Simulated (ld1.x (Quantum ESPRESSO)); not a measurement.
# Pseudopotential generation for hafnium: ultrasoft, LDA (PW92)

Aim: build the potential from the settings below, then test how well it stands in for the atom: other configurations, scattering, ghost states and the plane-wave cutoff that it needs.

The numbers are computed with ld1.x (Quantum ESPRESSO) 7.5 (LDA (PW92), scalar-relativistic, spin-unpolarised reference atom).

### Step 1. The design

Typed settings, in words:

```json
{
  "element": "hafnium (Hf, Z = 72)",
  "type": "ultrasoft",
  "frozen core": "[Xe]",
  "valence charge": "18",
  "reference configuration": "4f14 5d2 6s1 6p0 (charge +1)",
  "partial waves": "6s (bound): rcut 2.45, rcutus 2.80 bohr; 6s channel at -0.25 Ry: rcut 2.45, rcutus 2.80 bohr; 6p (bound, empty): rcut 3.70, rcutus 4.15 bohr; 6p channel at 3.55 Ry: rcut 3.70, rcutus 4.15 bohr; 5d (bound): rcut 2.25, rcutus 2.95 bohr; 5d channel at 0.3 Ry: rcut 2.25, rcutus 2.95 bohr; 4f (bound): rcut 0.70, rcutus 0.95 bohr; 4f channel at -0.7 Ry: rcut 0.70, rcutus 0.95 bohr",
  "local potential": "all-electron potential smoothed inside 2.85 bohr (lloc = -1)",
  "core correction": "a·sin(br)/r model core, default radius (core density twice the valence density)",
  "augmentation charge": "PSQ, inside the norm-conserving radii"
}
```

The outer shells as boxes (Hund's rule for the drawing; the calculation is spin-unpolarised):

```
[Xe] core
4f [↑↓][↑↓][↑↓][↑↓][↑↓][↑↓][↑↓]
5d [↑ ][↑ ][  ][  ][  ]
6s [↑ ]
6p [  ][  ][  ]
```

The nodes and maxima of the atom's own shells, from an earlier all-electron run, set the scale for the radii.

All-electron outer shells of the reference configuration (LDA (PW92), scalar-relativistic, ld1.x):

```
shell  level (eV)  outermost node (bohr)  outermost maximum (bohr)
   5s      -74.20                   0.55                      1.01
   5p      -42.74                   0.60                      1.16
   4f      -24.07                      –                      0.45
   6s      -11.25                   1.36                      2.75
   5d       -9.48                   0.67                      1.67
   6p       -6.52                   1.64                      3.57
```

### Step 2. Generation

The input, Hf.in:

```
 &input
   title='Hf', zed=72., rel=1, dft='PW', iswitch=3,
   config='[Xe] 4f14 5d2 6s1 6p0',
   nld=4, rlderiv=4.50, eminld=-4.0, emaxld=5.0, deld=0.02
 /
 &inputp
   pseudotype=3, tm=.true., lloc=-1, rcloc=2.85,
   nlcc=.true.,
   which_augfun='PSQ', rmatch_augfun_nc=.true.,
   file_pseudopw='Hf.UPF', file_wfcaegen='ae.wfc', file_wfcncgen='nc.wfc', file_beta='beta', file_chi='chi', file_wfcusgen='us.wfc'
 /
8
6S  1  0   1.00   0.00  2.45  2.80  0.0
6S  1  0   0.00  -0.25  2.45  2.80  0.0
6P  2  1   0.00   0.00  3.70  4.15  0.0
6P  2  1   0.00   3.55  3.70  4.15  0.0
5D  3  2   2.00   0.00  2.25  2.95  0.0
5D  3  2   0.00   0.30  2.25  2.95  0.0
4F  4  3  14.00   0.00  0.70  0.95  0.0
4F  4  3   0.00  -0.70  0.70  0.95  0.0
 &test
   configts(1)='4f14 5d2 6s1 6p0'
 /
```

On the command line:

```sh
$ ld1.x < Hf.in > Hf.out
```

Output in Hf.out (without the banner and most projector matrices):

```text
     Program LD1 v.7.5
     --------------------------- All-electron run ----------------------------

     Hf
     scalar relativistic calculation

     atomic number is 72.00
     dft =PW   lsd =0 sic =0 latt =0  beta=0.20 tr2=1.0E-14
     Exchange-correlation= PW
                           (   1   4   0   0   0   0   0)
     mesh =1271 r(mesh) =  99.31870 a.u. xmin = -7.00 dx = 0.01250
     1 Ry =  13.60569312 eV, c = 137.03599908

     n l     nl                  e(Ry)          e(Ha)          e(eV)
     1 0     1S 1( 2.00)     -4794.9972     -2397.4986    -65239.2598
     2 0     2S 1( 2.00)      -820.5472      -410.2736    -11164.1139
     2 1     2P 1( 6.00)      -720.8248      -360.4124     -9807.3209
     3 0     3S 1( 2.00)      -187.3222       -93.6611     -2548.6479
     3 1     3P 1( 6.00)      -157.5356       -78.7678     -2143.3814
     4 0     4S 1( 2.00)       -38.1024       -19.0512      -518.4102
     4 1     4P 1( 6.00)       -28.3258       -14.1629      -385.3926
     3 2     3D 1(10.00)      -122.2210       -61.1105     -1662.9011
     5 0     5S 1( 2.00)        -5.4539        -2.7269       -74.2040
     5 1     5P 1( 6.00)        -3.1416        -1.5708       -42.7437
     4 2     4D 1(10.00)       -15.6921        -7.8460      -213.5015
     4 3     4F 1(14.00)        -1.7689        -0.8844       -24.0666
     5 2     5D 1( 2.00)        -0.6969        -0.3484        -9.4813
     6 0     6S 1( 1.00)        -0.8272        -0.4136       -11.2541
     6 1     6P 1( 0.00)        -0.4790        -0.2395        -6.5174

     final scf error:  5.8E-15 reached in  33 iterations

     Etot =  -30137.796912 Ry,  -15068.898456 Ha, -410045.616194 eV

     Ekin =   33017.819211 Ry,   16508.909605 Ha,  449230.315774 eV
     Encl =  -74334.023947 Ry,  -37167.011973 Ha,-1011365.918419 eV
     Eh   =   11775.190638 Ry,    5887.595319 Ha,  160209.630288 eV
     Exc  =    -596.782815 Ry,    -298.391407 Ha,   -8119.643837 eV

     normalization and overlap integrals

     s(1S/1S) =  1.000000  <r> =   0.0190  <r2> =    0.0005  r(max) =   0.0120
     s(2S/2S) =  1.000000  <r> =   0.0804  <r2> =    0.0076  r(max) =   0.0679
     s(2P/2P) =  1.000000  <r> =   0.0717  <r2> =    0.0063  r(max) =   0.0556
     s(3S/3S) =  1.000000  <r> =   0.2088  <r2> =    0.0499  r(max) =   0.1917
     s(3P/3P) =  1.000000  <r> =   0.2087  <r2> =    0.0505  r(max) =   0.1893
     s(4S/4S) =  1.000000  <r> =   0.4685  <r2> =    0.2479  r(max) =   0.4375
     s(4P/4P) =  1.000000  <r> =   0.4979  <r2> =    0.2822  r(max) =   0.4599
     s(3D/3D) =  1.000000  <r> =   0.1890  <r2> =    0.0419  r(max) =   0.1550
     s(5S/5S) =  1.000000  <r> =   1.1344  <r2> =    1.4489  r(max) =   1.0109
     s(5P/5P) =  1.000000  <r> =   1.3419  <r2> =    2.0489  r(max) =   1.1599
     s(4D/4D) =  1.000000  <r> =   0.5354  <r2> =    0.3327  r(max) =   0.4716
     s(4F/4F) =  1.000000  <r> =   0.6770  <r2> =    0.5945  r(max) =   0.4542
     s(5D/5D) =  1.000000  <r> =   2.2679  <r2> =    6.1870  r(max) =   1.6667
     s(6S/6S) =  1.000000  <r> =   3.1736  <r2> =   11.3428  r(max) =   2.7479
     s(6P/6P) =  1.000000  <r> =   4.1404  <r2> =   19.3541  r(max) =   3.5727

     ------------------------ End of All-electron run ------------------------

     --------------------- Generating US pseudopotential ---------------------

      Generating local potential from pseudized AE potential:
      Matching radius rcloc =   2.8500

      Local pseudo, rcloc= 2.853 Estimated cut-off energy=     2.87 Ry

      Computing core charge for nlcc:

       r > 0.55 : true rho core
       r < 0.55 : rho core = a sin(br)/r    a= 111.51  b=   4.47

      Integrated core pseudo-charge :  28.72
      Wfc-us  6S rcutus= 2.782  Estimated cut-off energy=     5.75 Ry
      Wfc-us  6S rcutus= 2.782  Estimated cut-off energy=     6.63 Ry
      Wfc-us  6P rcutus= 4.151  Estimated cut-off energy=     4.50 Ry
      Wfc-us  6P rcutus= 4.151  Estimated cut-off energy=     6.90 Ry
      Wfc-us  5D rcutus= 2.925  Estimated cut-off energy=    13.62 Ry
      Wfc-us  5D rcutus= 2.925  Estimated cut-off energy=    23.97 Ry
      Wfc-us  4F rcutus= 0.950  Estimated cut-off energy=   175.81 Ry
      Wfc-us  4F rcutus= 0.950  Estimated cut-off energy=   186.37 Ry

     Q pseudized with Bessel functions
     Expected ecutrho=    1129.5918 due to l1=  3   l2=  3

     ------------------- End of pseudopotential generation -------------------

     [... the all-electron block is printed once more ...]


     Computing logarithmic derivative in   4.50237
     Computing logarithmic derivative in   4.50237
     Computing the partial wave expansion
     R is outside the sphere for l=    0 j= 0.00
     R is outside the sphere for l=    0 j= 0.00
     R is outside the sphere for l=    1 j= 0.00
     R is outside the sphere for l=    1 j= 0.00
     R is outside the sphere for l=    2 j= 0.00
     R is outside the sphere for l=    2 j= 0.00
     R is outside the sphere for l=    3 j= 0.00
     R is outside the sphere for l=    3 j= 0.00

     ---------------------- Testing the pseudopotential ----------------------

     Hf
     scalar relativistic calculation

     atomic number is 72.00   valence charge is 18.00
     dft =PW   lsd =0 sic =0 latt =0  beta=0.20 tr2=1.0E-14
     mesh =1271 r(mesh) =  99.31870 xmin = -7.00 dx = 0.01250

     n l     nl             e AE (Ry)        e PS (Ry)    De AE-PS (Ry)
     4 3     4F   1(14.00)       -1.76886       -1.76886        0.00000
     3 2     5D   1( 2.00)       -0.69686       -0.69686        0.00000
     1 0     6S   1( 1.00)       -0.82716       -0.82716        0.00000
     2 1     6P   1( 0.00)       -0.47902       -0.47902        0.00000

     eps = 1.8E-16  iter =  4

     Etot =  -30137.796912 Ry,  -15068.898456 Ha, -410045.616194 eV
     Etotps =  -421.805569 Ry,    -210.902785 Ha,   -5738.957132 eV

     Ekin =     212.244686 Ry,     106.122343 Ha,    2887.736064 eV
     Encl =    -628.089430 Ry,    -314.044715 Ha,   -8545.592036 eV
     Ehrt =     310.809026 Ry,     155.404513 Ha,    4228.772231 eV
     Ecxc =    -150.155692 Ry,     -75.077846 Ha,   -2042.972266 eV
     (Ecc =     -88.116701 Ry,     -44.058350 Ha,   -1198.888791 eV)
     Epseu=    -166.614160 Ry,     -83.307080 Ha,   -2266.901125 eV

     ---------------------- End of pseudopotential test ----------------------
```

It took 4.4 s on 1 thread of Intel Xeon Platinum 8375C at 2.90GHz, shared host. This counts the later configuration tests of the new file too.

All-electron and pseudo partial waves u(r) = r·R(r), from the program's wave files:

| r (bohr) | 6p AE | 6p PS |
| --- | --- | --- |
| 0.208 | -0.0484 | 0.0065 |
| 0.415 | 0.1436 | 0.0257 |
| 0.622 | -0.0394 | 0.0564 |
| 0.830 | -0.2099 | 0.0972 |
| 1.038 | -0.2548 | 0.1458 |
| 1.245 | -0.2053 | 0.1993 |
| 1.453 | -0.1059 | 0.2558 |
| 1.660 | 0.0110 | 0.3119 |
| 1.868 | 0.1279 | 0.3659 |
| 2.075 | 0.2340 | 0.4152 |
| 2.282 | 0.3253 | 0.4584 |
| 2.490 | 0.4006 | 0.4948 |
| 2.698 | 0.4597 | 0.5234 |
| 2.905 | 0.5033 | 0.5441 |
| 3.113 | 0.5334 | 0.5575 |
| 3.320 | 0.5513 | 0.5639 |
| 3.528 | 0.5587 | 0.5642 |
| 3.735 | 0.5573 | 0.5590 |
| 3.943 | 0.5486 | 0.5489 |
| 4.150 | 0.5342 | 0.5342 |
| 4.358 | 0.5151 | 0.5151 |
| 4.565 | 0.4928 | 0.4928 |
| 4.773 | 0.4679 | 0.4679 |
| 4.980 | 0.4415 | 0.4415 |
| 5.188 | 0.4142 | 0.4142 |
| 5.395 | 0.3868 | 0.3868 |

[end of part 1 of 2]
